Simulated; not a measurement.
# ReB3: candidate structures, part 3 of 3

Aim: relax 2 candidate structures of ReB3 by the same steps and rank them by energy.

DFT PBE, scalar-relativistic, plane waves, PAW. Earlier steps stand in the parts before.

**8. The relaxation (candidate B)**

input.yaml reads:

```yaml
crystal:
  lattice:
    - [4.5279450672, 0.0, 0.0]
    - [-2.2639725336, 3.9213154551, 0.0]
    - [0.0, 0.0, 3.6826711952]
  atoms:
    - { symbol: Re, position: [0.3333333333, 0.6666666667, 0.25] }
    - { symbol: Re, position: [0.6666666667, 0.3333333333, 0.75] }
    - { symbol: B, position: [0.8662448946, 0.7324897892, 0.25] }
    - { symbol: B, position: [0.1337551054, 0.8662448946, 0.75] }
    - { symbol: B, position: [0.2675102108, 0.1337551054, 0.25] }
    - { symbol: B, position: [0.1337551054, 0.2675102108, 0.75] }
    - { symbol: B, position: [0.8662448946, 0.1337551054, 0.25] }
    - { symbol: B, position: [0.7324897892, 0.8662448946, 0.75] }
basis:
  ecutwfc: 420
kpoints:
  mp_grid: { grid: [12, 12, 10] }
hamiltonian:
  xc: pbe
scf:
  occupations: { method: gaussian, width: 0.1 }
output:
  forces: true
  stress: true
  eigenvalues: true
relax:
  adjacent_minimum: "off"
  f_tol: 0.01
  max_steps: 80
  cell: { stress_tol: 0.05 }
```

On the command line:

```
> dft run input.yaml --threads 1 --pin off --max-ram 2560MiB --backend cpu --events-out ev --progress --plain --runs-dir out
```

The log of the run:

```text
Warning: RAYON_NUM_THREADS=1 ignored (pool sized by the plan → 1); use --threads N
Engine: dft, x86_64-unknown-linux-gnu
Pseudopotentials: kind: paw
Pseudopotential: Re, paw, valence charge 15, recommended cutoff 420 eV (normal), Re.paw
Pseudopotential: B, paw, valence charge 3, recommended cutoff 420 eV (normal), B.paw
Functional definition: PBE
  parameter kappa = 0.804
  parameter beta = 0.06672455060314922
  exchange = pbe_x(kappa = kappa, mu = beta*pi^2/3)
  correlation = pbe_c(beta = beta)
Crystal: 8 atoms, lattice volume = 65.388 Å³
Basis set: ecut = 420 eV, 1267 PW (Γ), exchange–correlation on 64×64×50 points (8 copies of the dense FFT grid, shifted against one another)
Bands: 32, of which v1, the nominal top of the filled ones, is band 24 counted from 1 (23 counted from 0)
Symmetry: 24 space group operations
Space group: P63/mmc (ITA 194), of the structure as read, at distance tolerance 4.0e-5 Å
k-points: 114 of 1440
Non-local potential: Re, projectors of the file, l = 0: 3, l = 1: 2, l = 2: 2, l = 3: 1
Non-local potential: B, projectors of the file, l = 0: 2, l = 1: 2, l = 2: 1
PAW form: soft (Blöchl's): semilocal exchange-correlation on the pseudo side does not see the compensation charge
PAW one-centre angular grid: Re, 590 points (default); XC on 64 Gauss nodes
PAW one-centre angular grid: B, 110 points (default); XC on 64 Gauss nodes
Initial density: superposition of atomic densities (neutral atoms: chi_scale 0, normalization atom), corrected by the library's trained network
Initial wavefunctions: pseudopotential atomic-orbital guess
Functional: x = pbe(κ = 0.804, μ = 0.2195149727645171), c = pbe(β = 0.06672455060314922)
SCF iter   1: F=—  HF=-22667.091284 eV  |F-HF|=—  |Δ(HF+E_count)|=         —  Δρ=8.74e-3  dr2=5.98e-2  ethr=1.77e-3  ⟨swp⟩=5.7  Hψ=15274  notcnv=0  defer=9
preconditioner: auto → Kerker (q_TF=auto, 2.591 Å⁻¹)  [metal: Δε(μ)=0.009 eV  Ē_g=9.250 eV  σ=0.100 eV  W_gap=0.05  n_scr=20 (ndim 8)  ℏωp=26.0 eV  f_vac=0.000  D(μ)=3.47/eV (n_scr^D=26)]
SCF iter   2: F=—  HF=-22667.085812 eV  |F-HF|=—  |Δ(HF+E_count)|=   5.47e-3  Δρ=4.93e-3  dr2=1.98e-2  ethr=1.25e-4  ⟨swp⟩=1.0  Hψ=4560  notcnv=0  defer=9
SCF iter   3: F=—  HF=-22667.082885 eV  |F-HF|=—  |Δ(HF+E_count)|=   2.93e-3  Δρ=6.08e-4  dr2=3.39e-4  ethr=4.11e-5  ⟨swp⟩=2.3  Hψ=4738  notcnv=0  defer=9
SCF iter   4: F=—  HF=-22667.082780 eV  |F-HF|=—  |Δ(HF+E_count)|=   1.05e-4  Δρ=1.31e-4  dr2=1.56e-5  ethr=7.06e-7  ⟨swp⟩=2.0  Hψ=5059  notcnv=0  defer=9
SCF iter   5: F=—  HF=-22667.082775 eV  |F-HF|=—  |Δ(HF+E_count)|=   5.15e-6  Δρ=2.98e-5  dr2=3.63e-7  ethr=3.26e-8  ⟨swp⟩=2.2  Hψ=4533  notcnv=0  defer=9
SCF iter   6: F=-22667.082775 eV  HF=-22667.082775 eV  |F-HF|=7.66e-9  |Δ(HF+E_count)|=   3.26e-8  Δρ=4.90e-6  dr2=1.50e-8  ethr=2.08e-10  ⟨swp⟩=8.6  Hψ=14960  notcnv=0
SCF 1 converged in 6 iterations: F = -22667.082775 eV  dr2 = 1.50e-8
relax step   1: F+E_penalty+E_count = -22667.08277490 eV  Δ(F+E_penalty+E_count) = +0.000e0 eV  max|allowed force component| = 3.617e-2 eV/Å  Δτ_max = 0.0000 Å  P = -0.085 GPa  Ω = 65.388 Å³  (6 SCF iters, dr2 threshold 1.00e-7 eV, accepted)
Crystal: 8 atoms, lattice volume = 65.403 Å³
Initial density: handed on by an earlier stage of this run
Initial wavefunctions: those handed on with the density
iter 1 solved again at ethr=6.06e-7 eV; its pass at ethr=3.10e-3 eV (dr2=2.91e-4 eV) is discarded
SCF iter   1: F=—  HF=-22667.083953 eV  |F-HF|=—  |Δ(HF+E_count)|=         —  Δρ=6.86e-4  dr2=3.37e-4  ethr=6.06e-7  ⟨swp⟩=2.5  Hψ=16627  notcnv=0
preconditioner: auto → Kerker (q_TF=auto, 2.591 Å⁻¹)  [metal: Δε(μ)=0.012 eV  Ē_g=9.236 eV  σ=0.100 eV  W_gap=0.07  n_scr=20 (ndim 8)  ℏωp=26.0 eV  f_vac=0.000  D(μ)=3.49/eV (n_scr^D=26)]
SCF iter   2: F=—  HF=-22667.083890 eV  |F-HF|=—  |Δ(HF+E_count)|=   6.32e-5  Δρ=3.86e-4  dr2=1.04e-4  ethr=6.06e-7  ⟨swp⟩=1.0  Hψ=3648  notcnv=0
SCF iter   3: F=—  HF=-22667.083861 eV  |F-HF|=—  |Δ(HF+E_count)|=   2.91e-5  Δρ=4.02e-5  dr2=1.22e-6  ethr=2.16e-7  ⟨swp⟩=2.6  Hψ=5339  notcnv=0
iter 4 did not close the SCF: its close was put off for the readings that it lacked (scf_convergence_deferred on its scf_iter line)
SCF iter   4: F=-22667.083860 eV  HF=-22667.083860 eV  |F-HF|=5.69e-9  |Δ(HF+E_count)|=   3.42e-7  Δρ=7.51e-6  dr2=2.48e-8  ethr=2.53e-9  ⟨swp⟩=2.0  Hψ=5046  notcnv=0
iter 5 did not close the SCF: its close was put off for the readings that it lacked (scf_convergence_deferred on its scf_iter line)
SCF iter   5: F=-22667.083860 eV  HF=-22667.083860 eV  |F-HF|=7.60e-10  |Δ(HF+E_count)|=   1.17e-9  Δρ=1.30e-6  dr2=1.48e-9  ethr=5.16e-11  ⟨swp⟩=2.6  Hψ=5600  notcnv=0
SCF iter   6: F=-22667.083860 eV  HF=-22667.083860 eV  |F-HF|=3.64e-12  |Δ(HF+E_count)|=  2.07e-10  Δρ=1.45e-7  dr2=5.52e-12  ethr=3.08e-12  ⟨swp⟩=1.8  Hψ=10859  notcnv=0
SCF 2 converged in 6 iterations: F = -22667.083860 eV  dr2 = 5.52e-12
relax step   2: F+E_penalty+E_count = -22667.08386046 eV  Δ(F+E_penalty+E_count) = -1.086e-3 eV  max|allowed force component| = 2.834e-2 eV/Å  Δτ_max = 0.0000 Å  P = +0.051 GPa  Ω = 65.403 Å³  energy of the carried Pulay correction = -2.531e-5 eV  (6 SCF iters, dr2 threshold 8.00e-7 eV, accepted)
Crystal: 8 atoms, lattice volume = 65.534 Å³
iter 1 solved again at ethr=1.64e-6 eV; its pass at ethr=3.10e-3 eV (dr2=7.87e-4 eV) is discarded
SCF iter   1: F=—  HF=-22667.084512 eV  |F-HF|=—  |Δ(HF+E_count)|=         —  Δρ=1.04e-3  dr2=9.01e-4  ethr=1.64e-6  ⟨swp⟩=2.6  Hψ=17144  notcnv=0
preconditioner: auto → Kerker (q_TF=auto, 2.590 Å⁻¹)  [metal: Δε(μ)=0.006 eV  Ē_g=9.217 eV  σ=0.100 eV  W_gap=0.03  n_scr=20 (ndim 8)  ℏωp=25.9 eV  f_vac=0.000  D(μ)=3.56/eV (n_scr^D=26)]
SCF iter   2: F=—  HF=-22667.084361 eV  |F-HF|=—  |Δ(HF+E_count)|=   1.51e-4  Δρ=6.05e-4  dr2=3.07e-4  ethr=1.64e-6  ⟨swp⟩=1.0  Hψ=3648  notcnv=0
SCF iter   3: F=—  HF=-22667.084269 eV  |F-HF|=—  |Δ(HF+E_count)|=   9.28e-5  Δρ=5.17e-5  dr2=2.54e-6  ethr=6.39e-7  ⟨swp⟩=2.5  Hψ=5209  notcnv=0
iter 4 did not close the SCF: its close was put off for the readings that it lacked (scf_convergence_deferred on its scf_iter line)
SCF iter   4: F=-22667.084268 eV  HF=-22667.084268 eV  |F-HF|=1.87e-8  |Δ(HF+E_count)|=   8.77e-7  Δρ=1.17e-5  dr2=6.76e-8  ethr=5.29e-9  ⟨swp⟩=2.0  Hψ=5194  notcnv=0
iter 5 did not close the SCF: its close was put off for the readings that it lacked (scf_convergence_deferred on its scf_iter line)
SCF iter   5: F=-22667.084268 eV  HF=-22667.084268 eV  |F-HF|=1.80e-9  |Δ(HF+E_count)|=   5.75e-9  Δρ=1.92e-6  dr2=3.38e-9  ethr=1.41e-10  ⟨swp⟩=2.4  Hψ=5626  notcnv=0
SCF iter   6: F=-22667.084268 eV  HF=-22667.084268 eV  |F-HF|=7.28e-12  |Δ(HF+E_count)|=  4.62e-10  Δρ=2.25e-7  dr2=2.17e-11  ethr=7.05e-12  ⟨swp⟩=1.8  Hψ=10892  notcnv=0
SCF 3 converged in 6 iterations: F = -22667.084268 eV  dr2 = 2.17e-11
relax step   3: F+E_penalty+E_count = -22667.08426779 eV  Δ(F+E_penalty+E_count) = -4.073e-4 eV  max|allowed force component| = 6.736e-3 eV/Å  Δτ_max = 0.0014 Å  P = -0.221 GPa  Ω = 65.534 Å³  energy of the carried Pulay correction = -2.450e-4 eV  (6 SCF iters, dr2 threshold 8.00e-7 eV, accepted)
Crystal: 8 atoms, lattice volume = 65.457 Å³
iter 1 solved again at ethr=6.92e-8 eV; its pass at ethr=3.10e-3 eV (dr2=3.32e-5 eV) is discarded
SCF iter   1: F=—  HF=-22667.084436 eV  |F-HF|=—  |Δ(HF+E_count)|=         —  Δρ=1.68e-4  dr2=2.95e-5  ethr=6.92e-8  ⟨swp⟩=2.0  Hψ=16491  notcnv=0
preconditioner: auto → Kerker (q_TF=auto, 2.591 Å⁻¹)  [metal: Δε(μ)=0.004 eV  Ē_g=9.226 eV  σ=0.100 eV  W_gap=0.02  n_scr=20 (ndim 8)  ℏωp=26.0 eV  f_vac=0.000  D(μ)=3.55/eV (n_scr^D=26)]
SCF iter   2: F=—  HF=-22667.084426 eV  |F-HF|=—  |Δ(HF+E_count)|=   9.35e-6  Δρ=8.55e-5  dr2=7.81e-6  ethr=6.15e-8  ⟨swp⟩=1.0  Hψ=3648  notcnv=0
iter 3 did not close the SCF: its close was put off for the readings that it lacked (scf_convergence_deferred on its scf_iter line)
SCF iter   3: F=-22667.084425 eV  HF=-22667.084425 eV  |F-HF|=6.45e-8  |Δ(HF+E_count)|=   1.28e-6  Δρ=1.04e-5  dr2=9.70e-8  ethr=1.63e-8  ⟨swp⟩=2.3  Hψ=4637  notcnv=0
iter 4 did not close the SCF: its close was put off for the readings that it lacked (scf_convergence_deferred on its scf_iter line)
SCF iter   4: F=-22667.084425 eV  HF=-22667.084425 eV  |F-HF|=3.15e-9  |Δ(HF+E_count)|=   2.63e-8  Δρ=2.09e-6  dr2=4.41e-9  ethr=2.02e-10  ⟨swp⟩=2.0  Hψ=5245  notcnv=0
iter 5 did not close the SCF: its close was put off for the readings that it lacked (scf_convergence_deferred on its scf_iter line)
SCF iter   5: F=-22667.084425 eV  HF=-22667.084425 eV  |F-HF|=6.91e-11  |Δ(HF+E_count)|=  4.55e-10  Δρ=4.26e-7  dr2=1.31e-10  ethr=9.19e-12  ⟨swp⟩=2.4  Hψ=4912  notcnv=0
SCF iter   6: F=-22667.084425 eV  HF=-22667.084425 eV  |F-HF|=1.46e-11  |Δ(HF+E_count)|=  3.27e-11  Δρ=9.58e-8  dr2=6.84e-12  ethr=1.00e-12  ⟨swp⟩=1.0  Hψ=7777  notcnv=0
SCF 4 converged in 6 iterations: F = -22667.084425 eV  dr2 = 6.84e-12
relax step   4: F+E_penalty+E_count = -22667.08442515 eV  Δ(F+E_penalty+E_count) = -1.574e-4 eV  max|allowed force component| = 2.498e-3 eV/Å  Δτ_max = 0.0004 Å  P = +0.144 GPa  Ω = 65.457 Å³  energy of the carried Pulay correction = -1.161e-4 eV  (6 SCF iters, dr2 threshold 1.39e-7 eV, accepted)
Crystal: 8 atoms, lattice volume = 65.485 Å³
iter 1 solved again at ethr=4.96e-8 eV; its pass at ethr=3.10e-3 eV (dr2=2.38e-5 eV) is discarded
SCF iter   1: F=—  HF=-22667.084403 eV  |F-HF|=—  |Δ(HF+E_count)|=         —  Δρ=1.23e-4  dr2=2.27e-5  ethr=4.96e-8  ⟨swp⟩=1.1  Hψ=13747  notcnv=0
preconditioner: auto → Kerker (q_TF=auto, 2.591 Å⁻¹)  [metal: Δε(μ)=0.002 eV  Ē_g=9.222 eV  σ=0.100 eV  W_gap=0.01  n_scr=20 (ndim 8)  ℏωp=26.0 eV  f_vac=0.000  D(μ)=3.55/eV (n_scr^D=26)]
SCF iter   2: F=—  HF=-22667.084395 eV  |F-HF|=—  |Δ(HF+E_count)|=   8.40e-6  Δρ=6.88e-5  dr2=7.61e-6  ethr=4.73e-8  ⟨swp⟩=1.0  Hψ=3648  notcnv=0
SCF iter   3: F=—  HF=-22667.084393 eV  |F-HF|=—  |Δ(HF+E_count)|=   1.60e-6  Δρ=7.97e-6  dr2=8.61e-8  ethr=1.59e-8  ⟨swp⟩=2.3  Hψ=4845  notcnv=0
iter 4 did not close the SCF: its close was put off for the readings that it lacked (scf_convergence_deferred on its scf_iter line)
SCF iter   4: F=-22667.084393 eV  HF=-22667.084393 eV  |F-HF|=1.75e-9  |Δ(HF+E_count)|=   3.48e-8  Δρ=1.79e-6  dr2=2.79e-9  ethr=1.79e-10  ⟨swp⟩=2.0  Hψ=5257  notcnv=0
iter 5 did not close the SCF: its close was put off for the readings that it lacked (scf_convergence_deferred on its scf_iter line)
SCF iter   5: F=-22667.084393 eV  HF=-22667.084393 eV  |F-HF|=4.37e-11  |Δ(HF+E_count)|=  3.27e-10  Δρ=4.26e-7  dr2=1.00e-10  ethr=5.81e-12  ⟨swp⟩=2.3  Hψ=5174  notcnv=0
SCF iter   6: F=-22667.084393 eV  HF=-22667.084393 eV  |F-HF|=0.00e0  |Δ(HF+E_count)|=  1.46e-11  Δρ=7.89e-8  dr2=4.82e-12  ethr=1.00e-12  ⟨swp⟩=1.0  Hψ=7752  notcnv=0
SCF 5 converged in 6 iterations: F = -22667.084393 eV  dr2 = 4.82e-12
relax step   5: F+E_penalty+E_count = -22667.08439308 eV  Δ(F+E_penalty+E_count) = +3.207e-5 eV  max|allowed force component| = 5.765e-4 eV/Å  Δτ_max = 0.0001 Å  P = -0.004 GPa  Ω = 65.485 Å³  energy of the carried Pulay correction = -1.625e-4 eV  (6 SCF iters, dr2 threshold 7.58e-8 eV, accepted)
Initial wavefunctions: pseudopotential atomic-orbital guess (no wavefunctions were taken with the density)
iter 1 solved again at ethr=4.78e-8 eV; its pass at ethr=3.10e-3 eV (dr2=2.29e-5 eV) is discarded
SCF iter   1: F=—  HF=-22667.084571 eV  |F-HF|=—  |Δ(HF+E_count)|=         —  Δρ=2.27e-5  dr2=2.84e-8  ethr=4.78e-8  ⟨swp⟩=3.3  Hψ=24273  notcnv=0
preconditioner: auto → Kerker (q_TF=auto, 2.591 Å⁻¹)  [metal: Δε(μ)=0.003 eV  Ē_g=9.222 eV  σ=0.100 eV  W_gap=0.01  n_scr=20 (ndim 8)  ℏωp=26.0 eV  f_vac=0.000  D(μ)=3.55/eV (n_scr^D=26)]
SCF iter   2: F=—  HF=-22667.084566 eV  |F-HF|=—  |Δ(HF+E_count)|=   5.65e-6  Δρ=1.19e-5  dr2=7.90e-9  ethr=5.92e-11  ⟨swp⟩=2.1  Hψ=6124  notcnv=0
SCF iter   3: F=—  HF=-22667.084566 eV  |F-HF|=—  |Δ(HF+E_count)|=   5.47e-8  Δρ=4.67e-7  dr2=9.97e-11  ethr=1.64e-11  ⟨swp⟩=2.1  Hψ=5502  notcnv=0
iter 4 did not close the SCF: its close was put off for the readings that it lacked (scf_convergence_deferred on its scf_iter line)
SCF iter   4: F=-22667.084566 eV  HF=-22667.084566 eV  |F-HF|=3.64e-12  |Δ(HF+E_count)|=  1.46e-11  Δρ=5.79e-8  dr2=1.91e-12  ethr=1.00e-12  ⟨swp⟩=1.0  Hψ=3648  notcnv=0
iter 5 did not close the SCF: its close was put off for the readings that it lacked (scf_convergence_deferred on its scf_iter line)
SCF iter   5: F=-22667.084566 eV  HF=-22667.084566 eV  |F-HF|=3.64e-12  |Δ(HF+E_count)|=  1.46e-11  Δρ=1.77e-8  dr2=4.37e-13  ethr=1.00e-12  ⟨swp⟩=1.0  Hψ=3648  notcnv=0
iter 6 did not close the SCF: its close was put off for the readings that it lacked (scf_convergence_deferred on its scf_iter line)
SCF iter   6: F=-22667.084566 eV  HF=-22667.084566 eV  |F-HF|=0.00e0  |Δ(HF+E_count)|=  1.46e-11  Δρ=3.70e-9  dr2=9.58e-15  ethr=1.00e-12  ⟨swp⟩=1.0  Hψ=3648  notcnv=0
iter 7 did not close the SCF: its close was put off for the readings that it lacked (scf_convergence_deferred on its scf_iter line)
SCF iter   7: F=-22667.084566 eV  HF=-22667.084566 eV  |F-HF|=3.64e-12  |Δ(HF+E_count)|=  7.28e-12  Δρ=1.17e-9  dr2=1.54e-15  ethr=1.00e-12  ⟨swp⟩=1.0  Hψ=3648  notcnv=0
SCF iter   8: F=-22667.084566 eV  HF=-22667.084566 eV  |F-HF|=1.46e-11  |Δ(HF+E_count)|=  3.64e-12  Δρ=2.96e-10  dr2=1.09e-16  ethr=1.00e-12  ⟨swp⟩=1.7  Hψ=8903  notcnv=0
SCF 6 converged in 8 iterations: F = -22667.084566 eV  dr2 = 1.09e-16
relax step   6: F+E_penalty+E_count = -22667.08456589 eV  Δ(F+E_penalty+E_count) = -1.728e-4 eV  max|allowed force component| = 3.715e-4 eV/Å  Δτ_max = 0.0000 Å  P = +0.002 GPa  Ω = 65.485 Å³  stress off target by 1.05e-2 GPa  SCF on the basis re-selected at this cell (its energy is not comparable with the rows above)  (8 SCF iters)
basis re-selected at this cell: Δ(F+E_penalty+E_count) = -1.728e-4 eV, ΔP = +0.006 GPa vs the last step (what re-selecting the basis moved, of the pressure what is left beyond the Pulay correction that the steps carried, after the strain that the cell walked since its last selection, with what the two solves' SCF thresholds leave and, on support functions, any second-order correction that the steps lacked; it is no measure of the basis error at this ecutwfc). This SCF's stress stands 1.05e-2 GPa from its target on what of the cell is left free (relax.cell.stress_tol is 5.00e-2 GPa) and its largest allowed force component is 3.72e-4 eV/Å (relax.f_tol is 1.00e-2 eV/Å): within both
SCF converged after 8 iterations
Free energy (F): -22667.084566 eV
Harris-Foulkes:  -22667.084566 eV  (|F-HF|=1.46e-11)
Internal energy: -22667.066816 eV  (E = F + TS)
E sigma→0 (E₀):  -22667.075691 eV
Entropy (-TS):   -0.017749 eV (-2.219 meV/atom)
Fermi energy:    19.068023 eV
--- Per-component energies (eV) ---
  E_band       = -131.259969
  E_kinetic    = 1382.187437
  E_local      = -2084.428021  (includes V_loc(G=0)·N_el)
  E_nonlocal   = 165.476537
  E_hartree    = 774.104614
  E_xc         = -1003.137720
  E_vxc        = -840.748581  (∫ρ·V_xc dr)
  E_paw        = -17789.459290  (= ΣΔE_a)
  E_vpaw       = -301.956397  (= ΣTr[D̂ρ^β])
  E_aug_tail   = -0.000172  (compensation charges beyond the density's cutoff)
  E_ewald      = -4111.810201
  E_smearing   = -0.017749  (= −TS)
  E_closure    = 0.000000  (closes the sum)
  Σ components = -22667.084566   (vs F -22667.084566, Δ=0.00e0)
--- Forces (eV/Å), atoms counted from 1 ---
  atom   1  Re    -0.00000000    -0.00000000     0.00000000
  atom   2  Re     0.00000000     0.00000000    -0.00000000
  atom   3  B     -0.00000000     0.00037150     0.00000000
  atom   4  B     -0.00032173     0.00018575     0.00000000
  atom   5  B     -0.00032173    -0.00018575    -0.00000000
  atom   6  B      0.00000000    -0.00037150    -0.00000000
  atom   7  B      0.00032173    -0.00018575    -0.00000000
  atom   8  B      0.00032173     0.00018575     0.00000000
  max |Σ_I F_I| component: 1.50e-17 eV/Å
--- Stress (GPa, compression-positive) ---
       -0.001619      -0.000000      -0.000000
       -0.000000      -0.001619       0.000000
       -0.000000       0.000000       0.010510
  P = ⅓ Tr σ = 0.0024 GPa (0.024 kbar)
--- Band table (eV; the first three rows and the last of 114) ---
  k-point 0: bands = ["-61.6432", "-61.6276", "-23.7912", "-23.7912", "-23.6665", "-23.6665", "-23.5545", "-23.4244", "2.0776", "8.9358", "8.9358", "9.6474", "10.2835", "10.5858", "12.7811", "12.7811", "12.9620", "14.7801", "14.7801", "14.9171", "14.9171", "15.6925", "15.6925", "18.1530", "18.5151", "18.5151", "22.4036", "22.4036", "22.7771", "22.7771", "22.8063", "23.1573"]
  k-point 1: bands = ["-61.6427", "-61.6279", "-23.7879", "-23.7879", "-23.6693", "-23.6693", "-23.5544", "-23.4308", "2.1745", "8.9928", "8.9928", "9.1281", "9.7844", "11.4039", "12.6572", "12.6572", "13.4907", "14.2316", "14.2316", "14.7104", "14.7104", "16.3560", "16.3560", "18.1801", "18.7842", "18.7842", "22.5363", "22.5363", "22.8939", "22.8956", "22.9224", "22.9224"]
  k-point 2: bands = ["-61.6415", "-61.6289", "-23.7784", "-23.7784", "-23.6775", "-23.6775", "-23.5533", "-23.4483", "2.4633", "7.7880", "9.1636", "9.1636", "10.1847", "12.0310", "12.2502", "12.2502", "13.6519", "13.6519", "14.2663", "14.2663", "14.6599", "17.3145", "17.3145", "18.2262", "19.3462", "19.3462", "22.0819", "22.8871", "22.8871", "23.1618", "23.3817", "23.3817"]
  k-point 113: bands = ["-61.6349", "-61.6349", "-23.7599", "-23.7599", "-23.7265", "-23.7265", "-23.4875", "-23.4875", "5.1828", "5.1828", "8.3800", "8.3800", "10.1112", "10.1112", "12.2127", "12.2127", "13.4398", "13.4398", "15.9910", "15.9910", "16.4897", "16.4897", "17.4835", "17.4835", "21.3459", "21.3459", "21.6567", "21.6567", "22.4555", "22.4555", "22.8045", "22.8045"]
--- Relaxed structure (5 steps of the walk, 5 accepted, 1 SCFs on fresh bases) ---
  F+E_penalty+E_count = -22667.08456589 eV   max|allowed force component| = 3.715e-4 eV/Å   (the final SCF, on the basis selected at the relaxed cell)
  cell:  # Å, volume = 65.4848 Å³
    - [4.519443398841927, -1.1544498487112796e-33, -1.4430623108890995e-34]
    - [-2.2597216994209637, 3.913952794362996, 2.4523312309289796e-19]
    - [-1.1736723671209344e-34, 2.3030867290834093e-19, 3.702032394203888]
  atoms:
    - { symbol: Re, position: [0.33333333333333326, 0.6666666666666665, 0.24999999999999997] }
    - { symbol: Re, position: [0.6666666666666665, 0.33333333333333326, 0.7499999999999999] }
    - { symbol: B, position: [0.8663634879481736, 0.732726975896347, 0.24999999999999997] }
    - { symbol: B, position: [0.13363651205182647, 0.8663634879481735, 0.7499999999999999] }
    - { symbol: B, position: [0.2672730241036529, 0.13363651205182644, 0.24999999999999997] }
    - { symbol: B, position: [0.13363651205182644, 0.2672730241036529, 0.7499999999999999] }
    - { symbol: B, position: [0.8663634879481735, 0.13363651205182644, 0.24999999999999997] }
    - { symbol: B, position: [0.7327269758963469, 0.8663634879481735, 0.7499999999999999] }
```

Run time: 41 s. Hardware: 1 thread of Intel Xeon 6975P-C (Granite Rapids), shared host; peak memory 0.52 GiB.

The steps of the relaxation:

```csv
step,energy from step 1 (eV/cell),largest force component (eV/Å),pressure (GPa),volume (Å³)
1,0.0000,0.0362,-0.09,65.39
2,-0.0011,0.0283,0.05,65.40
3,-0.0015,0.0067,-0.22,65.53
4,-0.0017,0.0025,0.14,65.46
5,-0.0016,0.0006,0.00,65.48
6,-0.0018,0.0004,0.00,65.48
```

Step 1 is the start. Step 6 repeats the geometry before it on a plane-wave basis chosen anew for that cell, so its energy need not be comparable with the rows above.

|  | before | after | change |
| --- | --- | --- | --- |
| a (Å) | 4.528 | 4.519 | -0.2 % |
| b (Å) | 4.528 | 4.519 | -0.2 % |
| c (Å) | 3.683 | 3.702 | +0.5 % |
| volume (Å³/atom) | 8.17 | 8.19 | +0.1 % |
| shortest distance (Å) | 1.817 | 1.812 | -0.3 % |
| space group (0.01 Å) | P6_3/mmc | P6_3/mmc | same |

The run keeps the 24 symmetry operations of the start, so it could not have lowered the symmetry.

**9. What came out**

What follows sums up all 3 parts.

Formation energies count from the elements, computed with the same settings in runs not shown here.

```
candidate                                   start  space group at the end  atoms  volume (Å³/atom)  energy above the lowest (meV/atom)  gap on the mesh (eV)  formation energy (eV/atom)
        B  Ni3Sn (D0_19) type (P6_3/mmc, No. 194)                P6_3/mmc      8              8.19                                 0.0                  0.00                      +0.570
        A      Cu3Au (L1_2) type (Pm-3m, No. 221)                   Pm-3m      4              8.49                               390.3                  0.00                      +0.961
```

What this shows: The lowest is B, in P6_3/mmc; A follows 390 meV/atom higher. Other structures, not tried here, may lie lower. The lowest formation energy here, +0.57 eV/atom, is positive, so the elements lie lower than the structures tried; another structure of the compound can lie lower. The runs treat Re without spin-orbit coupling.
